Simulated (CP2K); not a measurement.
**PM3 run of CH3ClF2OSi (SMILES CO[Si](F)(F)Cl)**

What is the vertical singlet–triplet gap of CH3ClF2OSi at PM3? 

The calculation is run with CP2K 2026.2.

3 further runs of the same task are left out: 1 that didn't finish, 2 set aside as unsound or not needed.

### 1 The molecule

CH3ClF2OSi has 9 atoms, charge 0, and is taken as a singlet. SMILES: `CO[Si](F)(F)Cl`. The shape is that of a GFN2-xTB optimisation. This is one conformer, not always the lowest.

Bond lengths: C1–O2 1.413 Å, O2–Si3 1.593 Å, Si3–F4 1.597 Å, Si3–F5 1.598 Å, Si3–Cl6 1.959 Å, C1–H7 1.090 Å, C1–H8 1.089 Å, C1–H9 1.090 Å. Some angles: C1–O2–Si3 132.0°, O2–Si3–F4 111.9°, O2–Si3–F5 112.0°, O2–Si3–Cl6 107.2°, F4–Si3–F5 100.0°, F4–Si3–Cl6 112.9°, F5–Si3–Cl6 112.9°, O2–C1–H7 110.3°, O2–C1–H8 107.1°, O2–C1–H9 110.4°.

### 2 Energy and gradient at PM3

Contents of calc.inp:

```
&GLOBAL
    PROJECT_NAME calc
    RUN_TYPE ENERGY_FORCE
    PRINT_LEVEL MEDIUM
&END GLOBAL

&FORCE_EVAL
    METHOD Quickstep
    &DFT
        CHARGE 0
        MULTIPLICITY 1
        ! Quickstep
        &QS
            METHOD PM3
            EPS_DEFAULT 1.0E-10
            &SE
                &COULOMB
                    CUTOFF [angstrom] 50
                    RC_RANGE [angstrom] 0
                &END COULOMB
                &EXCHANGE
                    CUTOFF [angstrom] 50
                    RC_RANGE [angstrom] 0
                &END EXCHANGE
            &END SE
        &END QS
        &POISSON
            PERIODIC NONE
            POISSON_SOLVER ANALYTIC
        &END POISSON
        ! self-consistent field
        &SCF
            SCF_GUESS ATOMIC
            EPS_SCF 1.0E-07
            MAX_SCF 150
            ADDED_MOS 8
            &DIAGONALIZATION
                ALGORITHM STANDARD
            &END DIAGONALIZATION
            &MIXING
                METHOD DIRECT_P_MIXING
                ALPHA 0.4
            &END MIXING
        &END SCF
        ! extra output
        &PRINT
            &MOMENTS
                PERIODIC F
                REFERENCE COM
                MAX_MOMENT 1
            &END MOMENTS
            &MO ON
                ENERGIES T
                OCCUPATION_NUMBERS T
                NDIGITS 6
                &EACH
                    QS_SCF 0
                &END EACH
                ADD_LAST NUMERIC
            &END MO
            &HIRSHFELD OFF
            &END HIRSHFELD
        &END PRINT
    &END DFT
    ! structure
    &SUBSYS
        ! box in angstrom
        &CELL
            ABC [angstrom] 18.5 20.6 18.8
            PERIODIC NONE
        &END CELL
        &COORD
            SCALED T
            C    0.46690000   0.42400291   0.51468989
            O    0.45065351   0.48395922   0.48186543
            Si   0.48263027   0.55506796   0.49268085
            F    0.47678108   0.57845000   0.57348351
            F    0.56834486   0.55680340   0.48252660
            Cl   0.43165514   0.61255534   0.42651649
            H    0.45537676   0.42642573   0.57148564
            H    0.43274811   0.38744466   0.48977872
            H    0.52365892   0.41176699   0.50682660
        &END COORD
    &END SUBSYS
    &PRINT
        &FORCES ON
        &END FORCES
    &END PRINT
&END FORCE_EVAL
```

Launch:

```sh
$ OMP_NUM_THREADS=1 cp2k.psmp calc.inp > calc.out
```

The log of the run, shortened:

```text
CP2K| version string:                                       CP2K version 2026.2
[...]
 GLOBAL| Method name                                                        CP2K
[...]
 GLOBAL| Run type                                                   ENERGY_FORCE
[...]
                             - Atoms:                                          9
[...]
                             - Spherical basis functions:                     27
[...]
 Number of electrons:                                                         38
[...]
     1 P_Mix/Diag. 0.40E+00    0.0     0.81061117       -57.8180147345 -5.78E+01
[...]
    20 DIIS/Diag.  0.42E-07    0.0     0.00000008       -63.7729869298 -2.84E-14
  *** SCF run converged in    20 steps ***
  Core-core repulsion energy [eV]:                           3035.48159048885645
  Core Hamiltonian energy [eV]:                             -2895.79283215191617
  Two-electron integral energy [eV]:                        -3750.07997072549915
  Electronic energy [eV]:                                   -4770.83281751466529
  Total energy [eV]:                                        -1735.35122702580975
  Atomic reference energy [eV]:                              1722.17652520309070
  Heat of formation [kcal/mol]:                              -303.81586562508909
[...]
 SE_DIPOLE| Moment [Debye]         -0.35444063       1.76374452      -0.80752603
 SE_DIPOLE| Derivative [a.u.]       0.00000000       0.00000000       0.00000000
 ENERGY| Total FORCE_EVAL ( QS ) energy [hartree]            -63.772986929795408
 FORCES| Atomic forces [hartree/bohr]
 FORCES|   Atom     x               y               z               |f|
 FORCES|      1  1.67077499E-03  2.80629830E-02 -5.43971089E-03   2.86341222E-02
 FORCES|      2 -2.51559800E-02 -7.03726678E-02 -6.64788428E-03   7.50288615E-02
 FORCES|      3  4.48314375E-02  3.07375842E-02  3.61918830E-02   6.53032102E-02
 FORCES|      4 -5.16042706E-03  3.74323920E-04 -8.69833839E-03   1.01208308E-02
 FORCES|      5 -8.70709428E-03  1.20127440E-03 -5.25449374E-03   1.02404226E-02
 FORCES|      6 -7.03903631E-03  1.10940397E-02 -9.85401095E-03   1.64233761E-02
 FORCES|      7 -1.08010663E-03 -1.99212011E-05  3.83320295E-03   3.98252081E-03
 FORCES|      8 -3.07622015E-03  2.01756802E-04 -3.32464464E-03   4.53399363E-03
 FORCES|      9  3.71665196E-03 -1.27937300E-03 -8.06003025E-04   4.01247279E-03
 FORCES| Sum     2.31065167E-15  6.93889390E-16 -3.29597460E-16
 FORCES| Total atomic force                                       2.43500064E-15
[...]
```

Wall time 1.8 s (1 thread of Intel Xeon Platinum 8259CL at 2.50GHz (Skylake/Cascade Lake), shared host); peak memory 0.19 GiB.

### 3 The triplet, same level

Contents of mol.inp:

```
&GLOBAL
  PROJECT mol
  RUN_TYPE ENERGY_FORCE
  PRINT_LEVEL MEDIUM
&END GLOBAL

&FORCE_EVAL
  METHOD QS
  &DFT
    CHARGE 0
    MULTIPLICITY 3
    LSD T
    &QS
      METHOD PM3
      EPS_DEFAULT 1.0E-10
      &SE
        &COULOMB
          CUTOFF [angstrom] 50
          RC_RANGE [angstrom] 0
        &END COULOMB
        &EXCHANGE
          CUTOFF [angstrom] 50
          RC_RANGE [angstrom] 0
        &END EXCHANGE
      &END SE
    &END QS
    &POISSON
      PERIODIC NONE
      POISSON_SOLVER ANALYTIC
    &END POISSON
    ! SCF settings
    &SCF
      SCF_GUESS ATOMIC
      EPS_SCF 1.0E-07
      MAX_SCF 50
      &OT ON
        MINIMIZER CG
        PRECONDITIONER FULL_ALL
      &END OT
      &OUTER_SCF
        EPS_SCF 1.0E-07
        MAX_SCF 10
      &END OUTER_SCF
    &END SCF
    &PRINT
      &MOMENTS
        PERIODIC F
        REFERENCE COM
        MAX_MOMENT 1
      &END MOMENTS
      &MO_CUBES
        NLUMO 5
        NHOMO -1
        WRITE_CUBE F
      &END MO_CUBES
      &HIRSHFELD OFF
      &END HIRSHFELD
    &END PRINT
  &END DFT
  ! structure
  &SUBSYS
    ! box in angstrom
    &CELL
      ABC [angstrom] 18.5 20.6 18.8
      PERIODIC NONE
    &END CELL
    &COORD
      SCALED T
      C    0.46690000   0.42400291   0.51468989
      O    0.45065351   0.48395922   0.48186543
      Si   0.48263027   0.55506796   0.49268085
      F    0.47678108   0.57845000   0.57348351
      F    0.56834486   0.55680340   0.48252660
      Cl   0.43165514   0.61255534   0.42651649
      H    0.45537676   0.42642573   0.57148564
      H    0.43274811   0.38744466   0.48977872
      H    0.52365892   0.41176699   0.50682660
    &END COORD
  &END SUBSYS
  &PRINT
    &FORCES ON
    &END FORCES
  &END PRINT
&END FORCE_EVAL
```

Launch:

```sh
$ OMP_NUM_THREADS=1 cp2k.psmp -i mol.inp -o mol.out
```

The log of the run, shortened:

```text
CP2K| version string:                                       CP2K version 2026.2
[...]
 GLOBAL| Method name                                                        CP2K
[...]
 GLOBAL| Run type                                                   ENERGY_FORCE
[...]
                             - Atoms:                                          9
[...]
                             - Spherical basis functions:                     27
[...]
 Number of electrons:                                                         20
[...]
     1 OT CG       0.15E+00    0.1     0.16053721       -57.6169435268 -5.76E+01
[...]
    11 OT CG       0.10E+01    0.0     0.00000004       -63.6281893355 -6.74E-12
  *** SCF run converged in    11 steps ***
  Core-core repulsion energy [eV]:                           3035.48159048885645
  Core Hamiltonian energy [eV]:                             -2875.28232816293621
  Two-electron integral energy [eV]:                        -3783.22069286458282
  Electronic energy [eV]:                                   -4766.89267459522762
  Total energy [eV]:                                        -1731.41108410637139
  Atomic reference energy [eV]:                              1722.17652520309070
  Heat of formation [kcal/mol]:                              -212.95400416789585
[...]
 ENERGY| Total FORCE_EVAL ( QS ) energy [hartree]            -63.628189335516552
 FORCES| Atomic forces [hartree/bohr]
 FORCES|   Atom     x               y               z               |f|
 FORCES|      1 -1.76978405E-02  1.23204931E-02 -2.22246897E-02   3.09668362E-02
 FORCES|      2 -2.72400246E-02 -1.31195159E-01  7.94710832E-03   1.34228704E-01
 FORCES|      3  5.44739258E-02  9.17909194E-02  2.96916241E-02   1.10790677E-01
 FORCES|      4 -3.87675421E-03  2.63990582E-03 -3.97504149E-03   6.14811197E-03
 FORCES|      5 -3.53908917E-03  2.46882875E-03 -4.47090471E-03   6.21363472E-03
 FORCES|      6 -7.30717922E-03  2.10513162E-02 -1.27298431E-02   2.56632361E-02
 FORCES|      7  3.87523235E-04  3.85223130E-03  5.39673390E-03   6.64188204E-03
 FORCES|      8 -1.24011133E-03 -5.24832612E-03  1.95070966E-04   5.39637432E-03
 FORCES|      9  6.03955007E-03  2.31979009E-03  1.69941689E-04   6.47197584E-03
 FORCES| Sum     7.97972799E-16 -4.44089210E-16 -3.81639165E-17
 FORCES| Total atomic force                                       9.14019857E-16
[...]
```

Run time: 4.5 s. Hardware: 1 thread of Intel Xeon Platinum 8259CL at 2.50GHz (Skylake/Cascade Lake), shared host; peak memory 0.19 GiB.

### 4 What came out

Level: PM3.

| quantity | value |
| --- | --- |
| singlet: total energy | -63.77299 Eh |
| singlet: dipole moment | 1.97 D |
| singlet: HOMO energy | -10.87 eV |
| singlet: LUMO energy | -0.09 eV |
| singlet: HOMO–LUMO gap | 10.77 eV |
| singlet: heat of formation at this unrelaxed shape | -303.8 kcal/mol |
| singlet: largest force on an atom | 3.858 eV/Å |
| triplet: total energy | -63.62819 Eh |
| triplet: dipole moment | 4.62 D |
| triplet: heat of formation at this unrelaxed shape | -213.0 kcal/mol |
| triplet: largest force on an atom | 6.902 eV/Å |
| vertical energy of the triplet above the singlet | 3.940 eV |

In words: At this shape the triplet lies 3.94 eV (91 kcal/mol) above the singlet. The largest force (singlet) is 3.86 eV/Å: the shape isn't a stationary point for this species at this level.
